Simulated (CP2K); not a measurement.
**GeHBrF (SMILES [F][GeH][Br]): GFN2-xTB**

What is the vertical ionisation energy of GeHBrF at GFN2-xTB? 

The calculation is run with CP2K 2026.2.

4 further runs of the same task are left out: 1 that didn't finish, 3 set aside as unsound or not needed.

### Step 1. The system as given

GeHBrF has 4 atoms, charge 0, and is taken as a doublet. SMILES: `[F][GeH][Br]`. Geometry: a GFN2-xTB relaxation, a rough one for these elements and not checked as a minimum.

Bond lengths: F1–Ge2 1.808 Å, Ge2–Br3 2.358 Å, Ge2–H4 1.655 Å. Angles: F1–Ge2–Br3 101.8°, F1–Ge2–H4 94.1°, Br3–Ge2–H4 102.4°.

### Step 2. Energy and forces at GFN2-xTB

File molecule.inp:

```
&GLOBAL
  PROJECT molecule
  RUN_TYPE ENERGY_FORCE
  PRINT_LEVEL MEDIUM
&END GLOBAL

&FORCE_EVAL
  METHOD QUICKSTEP
  &DFT
    MULTIPLICITY 2
    UKS T
    &QS
      METHOD XTB
      EPS_DEFAULT 1.0E-10
      &XTB
        GFN_TYPE TBLITE
        &TBLITE
          METHOD GFN2
        &END TBLITE
        CHECK_ATOMIC_CHARGES F
      &END XTB
    &END QS
    &POISSON
      PERIODIC NONE
      POISSON_SOLVER ANALYTIC
    &END POISSON
    &SCF
      SCF_GUESS ATOMIC
      EPS_SCF 1.0E-07
      MAX_SCF 150
      ADDED_MOS 4
      &DIAGONALIZATION
        ALGORITHM STANDARD
      &END DIAGONALIZATION
      &MIXING
        METHOD DIRECT_P_MIXING
        ALPHA 0.4
      &END MIXING
    &END SCF
    &PRINT
      &MOMENTS
        PERIODIC F
        REFERENCE COM
        MAX_MOMENT 1
      &END MOMENTS
      &MO ON
        ENERGIES T
        OCCUPATION_NUMBERS T
        NDIGITS 6
        &EACH
          QS_SCF 0
        &END EACH
        ADD_LAST NUMERIC
      &END MO
      &HIRSHFELD OFF
      &END HIRSHFELD
    &END PRINT
  &END DFT
  &SUBSYS
    &CELL
      ABC 17.4 19.1 18.7
      PERIODIC NONE
    &END CELL
    &COORD
      UNIT bohr
      F      0.3071183     0.1123820     3.0639263
      Ge     1.2859964     0.1630456    -0.2083234
      Br    -1.2691590    -3.0331994    -1.9729497
      H     -0.3239557     2.7577718    -0.8826533
    &END COORD
    &TOPOLOGY
      &CENTER_COORDINATES
      &END CENTER_COORDINATES
    &END TOPOLOGY
  &END SUBSYS
  &PRINT
    &FORCES ON
    &END FORCES
  &END PRINT
&END FORCE_EVAL
```

Run with:

```sh
OMP_NUM_THREADS=1 cp2k.psmp -i molecule.inp > molecule.out 2>&1
```

The program printed:

```text
CP2K| version string:                                       CP2K version 2026.2
[...]
 GLOBAL| Method name                                                        CP2K
[...]
 GLOBAL| Run type                                                   ENERGY_FORCE
[...]
                             - Atoms:                                          4
[...]
                             - Spherical basis functions:                     23
[...]
 Number of electrons:                                                         10
[...]
  *** SCF run converged in    25 steps ***
[...]
  Fermi energy:                                                -0.41220220781901
[...]
 TB_DIPOLE| Moment [Debye]          1.40752236       1.27109496      -1.91605924
 TB_DIPOLE| Derivative [a.u.]       0.00000000       0.00000000       0.00000000
[...]
 ENERGY| Total FORCE_EVAL ( QS ) energy [hartree]            -11.330259770320886
 FORCES| Atomic forces [hartree/bohr]
 FORCES|   Atom     x               y               z               |f|
 FORCES|      1 -3.71426865E-04  5.40376836E-05 -4.91251512E-04   6.18228142E-04
 FORCES|      2  2.87133247E-03 -3.79833021E-03  7.12356208E-04   4.81448999E-03
 FORCES|      3 -3.45318163E-06  3.87987038E-04  3.83746443E-04   5.45717142E-04
 FORCES|      4 -2.49645242E-03  3.35630549E-03 -6.04851138E-04   4.22645314E-03
 FORCES| Sum    -3.90312782E-18 -4.33680869E-19  1.27935856E-17
 FORCES| Total atomic force                                       1.33827620E-17
[...]
```

Run time: 0.46 s. Hardware: 1 thread of Arm Neoverse N1, shared host; peak memory 0.14 GiB.

### Step 3. The singlet cation, same level

File molecule.inp:

```
&GLOBAL
 PROJECT_NAME molecule
 RUN_TYPE ENERGY_FORCE
 PRINT_LEVEL MEDIUM
&END GLOBAL

&FORCE_EVAL
 METHOD QS
 &DFT
  CHARGE 1
  MULTIPLICITY 1
  &QS
   METHOD XTB
   EPS_DEFAULT 1.0E-10
   &XTB
    GFN_TYPE TBLITE
    &TBLITE
     METHOD GFN2
    &END TBLITE
    CHECK_ATOMIC_CHARGES F
   &END XTB
  &END QS
  &POISSON
   PERIODIC NONE
   POISSON_SOLVER ANALYTIC
  &END POISSON
  &SCF
   SCF_GUESS ATOMIC
   EPS_SCF 1.0E-07
   MAX_SCF 150
   ADDED_MOS 2
   &DIAGONALIZATION
    ALGORITHM STANDARD
   &END DIAGONALIZATION
   &MIXING
    METHOD DIRECT_P_MIXING
    ALPHA 0.4
   &END MIXING
   &SMEAR ON
    METHOD FERMI_DIRAC
    ELECTRONIC_TEMPERATURE [K] 300
   &END SMEAR
  &END SCF
  &PRINT
   &MOMENTS
    PERIODIC F
    REFERENCE COM
    MAX_MOMENT 1
   &END MOMENTS
   &MO ON
    ENERGIES T
    OCCUPATION_NUMBERS T
    NDIGITS 6
    &EACH
     QS_SCF 0
    &END EACH
    ADD_LAST NUMERIC
   &END MO
   &HIRSHFELD OFF
   &END HIRSHFELD
  &END PRINT
 &END DFT
 &SUBSYS
  &CELL
   ABC [angstrom] 17.4 19.1 18.7
   PERIODIC NONE
  &END CELL
  &COORD
   UNIT bohr
   F      0.3071183     0.1123820     3.0639263
   Ge     1.2859964     0.1630456    -0.2083234
   Br    -1.2691590    -3.0331994    -1.9729497
   H     -0.3239557     2.7577718    -0.8826533
  &END COORD
  &TOPOLOGY
   &CENTER_COORDINATES
   &END CENTER_COORDINATES
  &END TOPOLOGY
 &END SUBSYS
 &PRINT
  &FORCES ON
  &END FORCES
 &END PRINT
&END FORCE_EVAL
```

Run with:

```sh
OMP_NUM_THREADS=1 cp2k.psmp -i molecule.inp > molecule.out 2>&1
```

The program printed:

```text
CP2K| version string:                                       CP2K version 2026.2
[...]
 GLOBAL| Method name                                                        CP2K
[...]
 GLOBAL| Run type                                                   ENERGY_FORCE
[...]
                             - Atoms:                                          4
[...]
                             - Spherical basis functions:                     23
[...]
 Number of electrons:                                                         18
[...]
  *** SCF run converged in    38 steps ***
[...]
  Fermi energy:                                                -0.67921344772959
[...]
 TB_DIPOLE| Moment [Debye]          0.55056943       3.67147295      -1.48297784
 TB_DIPOLE| Derivative [a.u.]       0.00000000       0.00000000       0.00000000
[...]
 ENERGY| Total FORCE_EVAL ( QS ) energy [hartree]            -10.786637838092393
 FORCES| Atomic forces [hartree/bohr]
 FORCES|   Atom     x               y               z               |f|
 FORCES|      1  1.23904537E-02  7.92764730E-05 -1.42767581E-02   1.89038475E-02
 FORCES|      2 -3.81449659E-02 -4.47125337E-03  1.22861534E-02   4.03234435E-02
 FORCES|      3  1.31123035E-02  2.73627332E-03  1.99862226E-03   1.35430493E-02
 FORCES|      4  1.26422087E-02  1.65570357E-03 -8.01754129E-06   1.27501710E-02
 FORCES| Sum     5.20417043E-18  1.14925430E-17  3.87568395E-17
 FORCES| Total atomic force                                       4.07584905E-17
[...]
```

Wall time 0.44 s (1 thread of Arm Neoverse N1, shared host); peak memory 0.14 GiB.

### Step 4. Summary of results

At GFN2-xTB:

| quantity | value |
| --- | --- |
| doublet GeHBrF: total energy | -11.33026 Eh |
| doublet GeHBrF: dipole moment (from atomic charges alone) | 2.70 D |
| doublet GeHBrF: HOMO energy (highest over α and β) | -11.47 eV |
| doublet GeHBrF: LUMO energy (lowest over α and β) | -10.97 eV |
| doublet GeHBrF: largest force on an atom | 0.248 eV/Å |
| singlet cation: total energy | -10.78664 Eh |
| singlet cation: HOMO energy | -18.83 eV |
| singlet cation: LUMO energy | -18.14 eV |
| singlet cation: HOMO–LUMO gap | 0.69 eV |
| singlet cation: largest force on an atom | 2.074 eV/Å |
| vertical ionisation energy (to the singlet cation) | 14.793 eV |

**Reading.** Removing an electron at fixed nuclei costs 14.79 eV (1427 kJ/mol). Only the singlet of the ionised species was computed; a triplet could lie lower. xTB total energies overstate such differences by several eV unless an empirical shift is taken off; none is applied here. The dipole (doublet GeHBrF) comes from point charges on the atoms alone, without atomic dipoles, so it is partial.
